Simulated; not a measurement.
# Sn3Bi: the cost of one run

Program: an electronic-structure code. Level of theory: DFT PBE, scalar-relativistic, plane waves, PAW. These are calculated values, not measurements.

## 1. The system as given

Symmetry: I4/mmm, No. 139, tetragonal system. The conventional cell has a = 4.703 Å, b = 4.703 Å, c = 10.566 Å, α = 90.00°, β = 90.00°, γ = 90.00°. Sn (site symmetry 4/mmm) is surrounded by 4 Bi at 3.33 Å and 8 Sn at 3.54 Å. Sn (site symmetry -4m2) is surrounded by 8 Sn at 3.33 to 3.54 Å and 4 Bi at 3.54 Å. Bi (site symmetry 4/mmm) is surrounded by 12 Sn at 3.33 to 3.54 Å.

Structure file:

```xyz
4
Lattice="-2.3513 2.3513 5.2831 2.3513 -2.3513 5.2831 2.3513 2.3513 -5.2831" Properties=species:S:1:pos:R:3 pbc="T T T"
Sn    0.0000    0.0000    5.2831
Sn    2.3513    0.0000    2.6415
Sn    0.0000    2.3513    2.6415
Bi    0.0000    0.0000    0.0000
```

The structure comes from the Materials Project (structure only).

## 2. A distortion that keeps the symmetry

What differs from the listed cell: strain xx, yy, zz, yz, xz, xy = +0.7, +0.7, -2.3, +0.0, +0.0, +0.0 %.

Input file input.yaml:

```yaml
crystal:
  lattice:
    - [-2.3673345637, 2.3673345637, 5.1607297282]
    - [2.3673345637, -2.3673345637, 5.1607297282]
    - [2.3673345637, 2.3673345637, -5.1607297282]
  atoms:
    - { symbol: Sn, position: [0.5, 0.5, 0.0] }
    - { symbol: Sn, position: [0.25, 0.75, 0.5] }
    - { symbol: Sn, position: [0.75, 0.25, 0.5] }
    - { symbol: Bi, position: [0.0, 0.0, 0.0] }
basis:
  ecutwfc: 420
kpoints:
  mp_grid: { grid: [12, 12, 12] }
hamiltonian:
  xc: pbe
scf:
  occupations: { method: gaussian, width: 0.1 }
output:
  forces: true
  stress: true
  eigenvalues: true
  populations: true
```

Q: Estimate wall time and peak memory on 1 thread of an x86-64 CPU, shared host.

About 35 s, with a peak of 0.77 GiB.
